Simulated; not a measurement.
# KAs6: a trial structure relaxed, part 3 of 3

Where does this trial cell of KAs6 go when cell and atoms are let free?

DFT PBE, scalar-relativistic, plane waves, PAW. Earlier steps stand in the parts before.

### 4 Final relaxation

The end of the coarse run is made exact in the group found at a tolerance of 0.06 Å and reduced to its primitive cell.

input.yaml

```yaml
crystal:
  lattice:
    - [0.0, 5.1425328376, 5.1425328376]
    - [5.1425328376, 0.0, 5.1425328376]
    - [5.1425328376, 5.1425328376, 0.0]
  atoms:
    - { symbol: K, position: [0.0, 0.0, 0.0] }
    - { symbol: As, position: [0.6806194068, 0.3193805932, 0.3193805932] }
    - { symbol: As, position: [0.3193805932, 0.6806194068, 0.6806194068] }
    - { symbol: As, position: [0.3193805932, 0.6806194068, 0.3193805932] }
    - { symbol: As, position: [0.6806194068, 0.3193805932, 0.6806194068] }
    - { symbol: As, position: [0.3193805932, 0.3193805932, 0.6806194068] }
    - { symbol: As, position: [0.6806194068, 0.6806194068, 0.3193805932] }
basis:
  ecutwfc: 420
kpoints:
  mp_grid: { grid: [6, 6, 6] }
hamiltonian:
  xc: pbe
scf:
  occupations: { method: gaussian, width: 0.1 }
output:
  forces: true
  stress: true
  eigenvalues: true
relax:
  adjacent_minimum: "off"
  f_tol: 0.01
  max_steps: 80
  cell: { stress_tol: 0.05 }
```

The run is started by

```bash
$ dft run input.yaml --threads 1 --pin off --max-ram 2048MiB --backend cpu --events-out ev --progress --plain --runs-dir out
```

The log of the run:

```text
Warning: RAYON_NUM_THREADS=1 ignored (pool sized by the plan → 1); use --threads N
Engine: dft, x86_64-unknown-linux-gnu
Pseudopotentials: kind: paw
Pseudopotential: K, paw, valence charge 9, recommended cutoff 420 eV (normal), K.paw
Pseudopotential: As, paw, valence charge 15, recommended cutoff 420 eV (normal), As.paw
Functional definition: PBE
  parameter kappa = 0.804
  parameter beta = 0.06672455060314922
  exchange = pbe_x(kappa = kappa, mu = beta*pi^2/3)
  correlation = pbe_c(beta = beta)
Crystal: 7 atoms, lattice volume = 271.995 Å³
Basis set: ecut = 420 eV, 5209 PW (Γ), exchange–correlation on 100×100×100 points (8 copies of the dense FFT grid, shifted against one another)
Bands: 60, of which v1, the nominal top of the filled ones, is band 50 counted from 1 (49 counted from 0)
Symmetry: 48 space group operations
Space group: Fm-3m (ITA 225), of the structure as read, at distance tolerance 6.5e-5 Å
k-points: 16 of 216
Non-local potential: K, projectors of the file, l = 0: 3, l = 1: 2, l = 2: 2
Non-local potential: As, projectors of the file, l = 0: 2, l = 1: 2, l = 2: 3, l = 3: 1
PAW form: soft (Blöchl's): semilocal exchange-correlation on the pseudo side does not see the compensation charge
PAW one-centre angular grid: K, 110 points (default); XC on 64 Gauss nodes
PAW one-centre angular grid: As, 590 points (default); XC on 64 Gauss nodes
Initial density: superposition of atomic densities (neutral atoms: chi_scale 0, normalization atom), corrected by the library's trained network
Initial wavefunctions: pseudopotential atomic-orbital guess
Functional: x = pbe(κ = 0.804, μ = 0.2195149727645171), c = pbe(β = 0.06672455060314922)
SCF iter   1: F=—  HF=-30671.509446 eV  |F-HF|=—  |Δ(HF+E_count)|=         —  Δρ=4.43e-3  dr2=8.73e-2  ethr=1.77e-3  ⟨swp⟩=7.4  Hψ=3672  notcnv=0
preconditioner: auto → LDOS  [metal: Δε(μ)=0.008 eV  Ē_g=9.620 eV  σ=0.100 eV  W_gap=0.05  n_scr=58 (ndim 8)  ℏωp=13.7 eV  f_vac=0.293  D(μ)=5.48/eV (n_scr^D=26)  β→1.0]
SCF iter   2: F=—  HF=-30671.495197 eV  |F-HF|=—  |Δ(HF+E_count)|=   1.42e-2  Δρ=1.57e-3  dr2=1.13e-2  ethr=8.82e-5  ⟨swp⟩=2.4  Hψ=1544  notcnv=0  defer=46
SCF iter   3: F=—  HF=-30671.494418 eV  |F-HF|=—  |Δ(HF+E_count)|=   7.79e-4  Δρ=1.07e-3  dr2=6.19e-3  ethr=1.14e-5  ⟨swp⟩=3.0  Hψ=2035  notcnv=0  defer=46
SCF iter   4: F=—  HF=-30671.492919 eV  |F-HF|=—  |Δ(HF+E_count)|=   1.50e-3  Δρ=3.22e-4  dr2=3.10e-4  ethr=6.25e-6  ⟨swp⟩=2.0  Hψ=1161  notcnv=0  defer=46
SCF iter   5: F=—  HF=-30671.492846 eV  |F-HF|=—  |Δ(HF+E_count)|=   7.28e-5  Δρ=7.99e-5  dr2=2.54e-5  ethr=3.13e-7  ⟨swp⟩=2.0  Hψ=1221  notcnv=0  defer=46
SCF iter   6: F=—  HF=-30671.492795 eV  |F-HF|=—  |Δ(HF+E_count)|=   5.13e-5  Δρ=1.34e-5  dr2=5.96e-7  ethr=2.57e-8  ⟨swp⟩=2.4  Hψ=1415  notcnv=0  defer=46
SCF iter   7: F=-30671.492795 eV  HF=-30671.492795 eV  |F-HF|=1.73e-8  |Δ(HF+E_count)|=   5.04e-7  Δρ=2.38e-6  dr2=1.79e-8  ethr=1.01e-10  ⟨swp⟩=11.8  Hψ=4324  notcnv=0
SCF 1 converged in 7 iterations: F = -30671.492795 eV  dr2 = 1.79e-8
relax step   1: F+E_penalty+E_count = -30671.49279543 eV  Δ(F+E_penalty+E_count) = +0.000e0 eV  max|allowed force component| = 2.298e-2 eV/Å  Δτ_max = 0.0000 Å  P = +0.013 GPa  Ω = 271.995 Å³  (7 SCF iters, dr2 threshold 1.00e-7 eV, accepted)
Crystal: 7 atoms, lattice volume = 271.657 Å³
Initial density: handed on by an earlier stage of this run
Initial wavefunctions: those handed on with the density
iter 1 solved again at ethr=4.57e-8 eV; its pass at ethr=3.10e-3 eV (dr2=4.53e-5 eV) is discarded
SCF iter   1: F=—  HF=-30671.493017 eV  |F-HF|=—  |Δ(HF+E_count)|=         —  Δρ=1.36e-4  dr2=5.63e-5  ethr=4.57e-8  ⟨swp⟩=2.0  Hψ=3524  notcnv=0
preconditioner: auto → LDOS  [metal: Δε(μ)=0.009 eV  Ē_g=9.650 eV  σ=0.100 eV  W_gap=0.05  n_scr=58 (ndim 8)  ℏωp=13.7 eV  f_vac=0.305  D(μ)=5.38/eV (n_scr^D=26)  β→1.0]
SCF iter   2: F=—  HF=-30671.493015 eV  |F-HF|=—  |Δ(HF+E_count)|=   1.39e-6  Δρ=4.46e-5  dr2=1.34e-5  ethr=4.57e-8  ⟨swp⟩=3.0  Hψ=2023  notcnv=0
SCF iter   3: F=—  HF=-30671.492952 eV  |F-HF|=—  |Δ(HF+E_count)|=   6.37e-5  Δρ=1.97e-5  dr2=3.68e-6  ethr=1.35e-8  ⟨swp⟩=2.0  Hψ=1758  notcnv=0
SCF iter   4: F=—  HF=-30671.492951 eV  |F-HF|=—  |Δ(HF+E_count)|=   8.65e-7  Δρ=6.61e-6  dr2=3.33e-7  ethr=3.72e-9  ⟨swp⟩=2.0  Hψ=1116  notcnv=0
SCF iter   5: F=-30671.492951 eV  HF=-30671.492951 eV  |F-HF|=1.52e-8  |Δ(HF+E_count)|=   7.35e-8  Δρ=1.87e-6  dr2=2.62e-8  ethr=3.33e-11  ⟨swp⟩=2.9  Hψ=3744  notcnv=0
SCF 2 converged in 5 iterations: F = -30671.492951 eV  dr2 = 2.62e-8
relax step   2: F+E_penalty+E_count = -30671.49295065 eV  Δ(F+E_penalty+E_count) = -1.552e-4 eV  max|allowed force component| = 7.173e-3 eV/Å  Δτ_max = 0.0022 Å  P = -0.038 GPa  Ω = 271.657 Å³  energy of the carried Pulay correction = +2.453e-5 eV  (5 SCF iters, dr2 threshold 3.30e-8 eV, accepted)
Initial wavefunctions: pseudopotential atomic-orbital guess (no wavefunctions were taken with the density)
iter 1 solved again at ethr=3.24e-7 eV; its pass at ethr=3.10e-3 eV (dr2=3.21e-4 eV) is discarded
SCF iter   1: F=—  HF=-30671.492987 eV  |F-HF|=—  |Δ(HF+E_count)|=         —  Δρ=1.87e-6  dr2=2.97e-8  ethr=3.24e-7  ⟨swp⟩=3.0  Hψ=5727  notcnv=0
eigensolver tolerance schedule: the retry pair's looser diagonalisation over-reported the residual by 10816.39 of it (diagonalisation noise at an unbounded share of the residual, at the tolerance the schedule requests for it); recorded, not acted on — ethr = c·dr2/N_el stays at c = 1.0e-1
SCF iter   2: F=—  HF=-30671.492936 eV  |F-HF|=—  |Δ(HF+E_count)|=   5.08e-5  Δρ=1.92e-6  dr2=2.89e-8  ethr=3.00e-11  ⟨swp⟩=3.1  Hψ=2060  notcnv=0
SCF iter   3: F=—  HF=-30671.492936 eV  |F-HF|=—  |Δ(HF+E_count)|=   8.89e-9  Δρ=5.54e-7  dr2=1.17e-9  ethr=2.92e-11  ⟨swp⟩=3.0  Hψ=1894  notcnv=0
SCF iter   4: F=-30671.492936 eV  HF=-30671.492936 eV  |F-HF|=5.46e-11  |Δ(HF+E_count)|=  4.95e-10  Δρ=1.98e-7  dr2=5.51e-11  ethr=1.00e-12  ⟨swp⟩=5.0  Hψ=3990  notcnv=0
SCF 3 converged in 4 iterations: F = -30671.492936 eV  dr2 = 5.51e-11
relax step   3: F+E_penalty+E_count = -30671.49293598 eV  Δ(F+E_penalty+E_count) = +1.467e-5 eV  max|allowed force component| = 7.174e-3 eV/Å  Δτ_max = 0.0000 Å  P = -0.038 GPa  Ω = 271.657 Å³  stress off target by 3.79e-2 GPa  SCF on the basis re-selected at this cell (its energy is not comparable with the rows above)  (4 SCF iters)
basis re-selected at this cell: Δ(F+E_penalty+E_count) = +1.467e-5 eV, ΔP = -0.000 GPa vs the last step (what re-selecting the basis moved, of the pressure what is left beyond the Pulay correction that the steps carried, after the strain that the cell walked since its last selection, with what the two solves' SCF thresholds leave and, on support functions, any second-order correction that the steps lacked; it is no measure of the basis error at this ecutwfc). This SCF's stress stands 3.79e-2 GPa from its target on what of the cell is left free (relax.cell.stress_tol is 5.00e-2 GPa) and its largest allowed force component is 7.17e-3 eV/Å (relax.f_tol is 1.00e-2 eV/Å): within both
SCF converged after 4 iterations
Free energy (F): -30671.492936 eV
Harris-Foulkes:  -30671.492936 eV  (|F-HF|=5.46e-11)
Internal energy: -30671.466013 eV  (E = F + TS)
E sigma→0 (E₀):  -30671.479475 eV
Entropy (-TS):   -0.026923 eV (-3.846 meV/atom)
Fermi energy:    4.236562 eV
--- Per-component energies (eV) ---
  E_band       = -2088.466092
  E_kinetic    = 866.887978
  E_local      = -17333.918183  (includes V_loc(G=0)·N_el)
  E_nonlocal   = -4011.415316
  E_hartree    = 8828.504294
  E_xc         = -606.292999
  E_vxc        = -634.144421  (∫ρ·V_xc dr)
  E_paw        = -11790.495594  (= ΣΔE_a)
  E_vpaw       = 1367.115630  (= ΣTr[D̂ρ^β])
  E_aug_tail   = 0.000052  (compensation charges beyond the density's cutoff)
  E_ewald      = -6624.736244
  E_smearing   = -0.026923  (= −TS)
  E_closure    = 0.000000  (closes the sum)
  Σ components = -30671.492936   (vs F -30671.492936, Δ=0.00e0)
--- Forces (eV/Å), atoms counted from 1 ---
  atom   1  K     -0.00000000     0.00000000    -0.00000000
  atom   2  As     0.00717396     0.00000000    -0.00000000
  atom   3  As    -0.00717396    -0.00000000     0.00000000
  atom   4  As    -0.00000000     0.00717396    -0.00000000
  atom   5  As     0.00000000    -0.00717396     0.00000000
  atom   6  As    -0.00000000    -0.00000000     0.00717396
  atom   7  As     0.00000000     0.00000000    -0.00717396
  max |Σ_I F_I| component: 6.07e-18 eV/Å
--- Stress (GPa, compression-positive) ---
       -0.037921       0.000000       0.000000
        0.000000      -0.037921       0.000000
        0.000000       0.000000      -0.037921
  P = ⅓ Tr σ = -0.0379 GPa (-0.379 kbar)
--- Band table (eV; the first three rows and the last of 16) ---
  k-point 0: bands = ["-32.0311", "-32.0162", "-32.0162", "-32.0162", "-32.0037", "-32.0037", "-32.0037", "-31.9683", "-31.9683", "-31.9683", "-31.9668", "-31.9668", "-31.9621", "-31.9621", "-31.9621", "-31.9210", "-31.9174", "-31.9174", "-31.9174", "-31.9150", "-31.9150", "-31.8972", "-31.8972", "-31.8972", "-31.8876", "-31.8876", "-31.8827", "-31.8827", "-31.8827", "-31.8616", "-27.0856", "-10.6205", "-10.6205", "-10.6205", "-10.5613", "-6.9781", "-6.9781", "-6.9781", "-4.5782", "-4.5782", "-1.0408", "0.1703", "0.1703", "0.1703", "1.0878", "1.0878", "1.0878", "4.3669", "4.3669", "4.3669", "6.0701", "6.0701", "6.0701", "6.2098", "6.2098", "7.4766", "7.4766", "7.4766", "7.7304", "7.9818"]
  k-point 1: bands = ["-32.0311", "-32.0162", "-32.0162", "-32.0162", "-32.0037", "-32.0037", "-32.0037", "-31.9683", "-31.9683", "-31.9683", "-31.9668", "-31.9668", "-31.9622", "-31.9622", "-31.9622", "-31.9210", "-31.9174", "-31.9174", "-31.9174", "-31.9150", "-31.9150", "-31.8973", "-31.8973", "-31.8973", "-31.8876", "-31.8876", "-31.8827", "-31.8827", "-31.8827", "-31.8616", "-27.0856", "-10.6665", "-10.6201", "-10.6201", "-10.5070", "-7.0086", "-6.9846", "-6.9846", "-4.5741", "-4.5741", "-0.9270", "0.1970", "0.2147", "0.2147", "1.0225", "1.1384", "1.1384", "4.2012", "4.2012", "4.3944", "5.4487", "5.8423", "5.8423", "6.3076", "6.3076", "7.2970", "7.2970", "7.3820", "7.8453", "8.2804"]
  k-point 2: bands = ["-32.0311", "-32.0162", "-32.0162", "-32.0162", "-32.0038", "-32.0037", "-32.0037", "-31.9684", "-31.9684", "-31.9683", "-31.9668", "-31.9668", "-31.9622", "-31.9622", "-31.9622", "-31.9210", "-31.9174", "-31.9174", "-31.9174", "-31.9149", "-31.9149", "-31.8973", "-31.8972", "-31.8972", "-31.8876", "-31.8876", "-31.8827", "-31.8827", "-31.8827", "-31.8616", "-27.0856", "-10.7110", "-10.6192", "-10.6192", "-10.4457", "-7.0689", "-6.9974", "-6.9974", "-4.5660", "-4.5660", "-0.6816", "0.2819", "0.3128", "0.3128", "0.8599", "1.2432", "1.2432", "3.8657", "3.8657", "4.4530", "4.6199", "5.7079", "5.7079", "6.1311", "6.1311", "7.1475", "7.1475", "7.1979", "8.1830", "8.8329"]
  k-point 15: bands = ["-32.0310", "-32.0162", "-32.0162", "-32.0161", "-32.0037", "-32.0037", "-32.0037", "-31.9683", "-31.9683", "-31.9683", "-31.9669", "-31.9668", "-31.9622", "-31.9622", "-31.9622", "-31.9210", "-31.9175", "-31.9175", "-31.9174", "-31.9150", "-31.9149", "-31.8973", "-31.8973", "-31.8973", "-31.8876", "-31.8876", "-31.8827", "-31.8827", "-31.8827", "-31.8616", "-27.0856", "-10.6606", "-10.6225", "-10.6219", "-10.4899", "-7.0281", "-7.0276", "-7.0125", "-4.6939", "-4.5510", "-0.4448", "0.2073", "0.4181", "0.5349", "1.1458", "1.3042", "1.3827", "3.8751", "3.8891", "3.9210", "4.5698", "4.9176", "5.1893", "5.6626", "6.0418", "6.1914", "6.4051", "7.1031", "8.8511", "9.2647"]
--- Relaxed structure (2 steps of the walk, 2 accepted, 1 SCFs on fresh bases) ---
  F+E_penalty+E_count = -30671.49293598 eV   max|allowed force component| = 7.174e-3 eV/Å   (the final SCF, on the basis selected at the relaxed cell)
  cell:  # Å, volume = 271.6569 Å³
    - [1.6321113542868689e-34, 5.140400157315414, 5.140400157315414]
    - [5.140400157315414, 1.1225741509973096e-34, 5.140400157315414]
    - [5.140400157315414, 5.140400157315414, 1.2738430082238975e-34]
  atoms:
    - { symbol: K, position: [-1.807117576478954e-20, -6.02372525492988e-21, 1.807117576478954e-20] }
    - { symbol: As, position: [0.6808341029479936, 0.3191658970520063, 0.3191658970520063] }
    - { symbol: As, position: [0.3191658970520064, 0.6808341029479935, 0.6808341029479934] }
    - { symbol: As, position: [0.3191658970520063, 0.6808341029479936, 0.3191658970520063] }
    - { symbol: As, position: [0.6808341029479935, 0.3191658970520064, 0.6808341029479934] }
    - { symbol: As, position: [0.3191658970520063, 0.3191658970520063, 0.6808341029479936] }
    - { symbol: As, position: [0.6808341029479935, 0.6808341029479935, 0.3191658970520064] }
```

It took 36 s on 1 thread of Intel Xeon Platinum 8259CL at 2.50GHz (Skylake/Cascade Lake), shared host; peak memory 0.66 GiB.

Step by step:

```csv
step,energy from step 1 (eV/cell),largest force component (eV/Å),pressure (GPa),volume (Å³)
1,0.0000,0.0230,0.01,272.00
2,-0.0002,0.0072,-0.04,271.66
3,-0.0001,0.0072,-0.04,271.66
```

Step 1 is the start. Step 3 repeats the geometry before it on a plane-wave basis chosen anew for that cell, so its energy need not be comparable with the rows above.

Lengths and angles in the start's conventional setting:

|  | before | after | change |
| --- | --- | --- | --- |
| a (Å) | 10.285 | 10.281 | 0.0 % |
| b (Å) | 10.285 | 10.281 | 0.0 % |
| c (Å) | 10.285 | 10.281 | 0.0 % |
| volume (Å³/atom) | 38.86 | 38.81 | -0.1 % |
| shortest distance (Å) | 2.627 | 2.629 | +0.1 % |
| space group (0.01 Å) | Fm-3m | Fm-3m | same |

Forces and stress were held to the start's 48 operations: a distortion of lower symmetry was not tested.

### 5 What came out

What follows sums up all 3 parts. Changes of volume or cell count from the first structure of part 1.

```
                              quantity                                                                         value
symmetry at the end (tolerance 0.05 Å)                                                   space group Fm-3m (No. 225)
                     conventional cell  a = 10.281 Å, b = 10.281 Å, c = 10.281 Å, α = 90.00°, β = 90.00°, γ = 90.00°
                                volume                                                                 38.81 Å³/atom
              energy over the elements                                                                 +0.45 eV/atom
                       gap on the mesh                                                                  none (metal)
```

**Reading.** The space group Fm-3m (No. 225) is kept, and the volume per atom shrinks by 31.7 % from the first guess. The formation energy is positive, so the separate elements lie lower. No finished test with a distortion of lower symmetry is shown, so the end may be a saddle point.
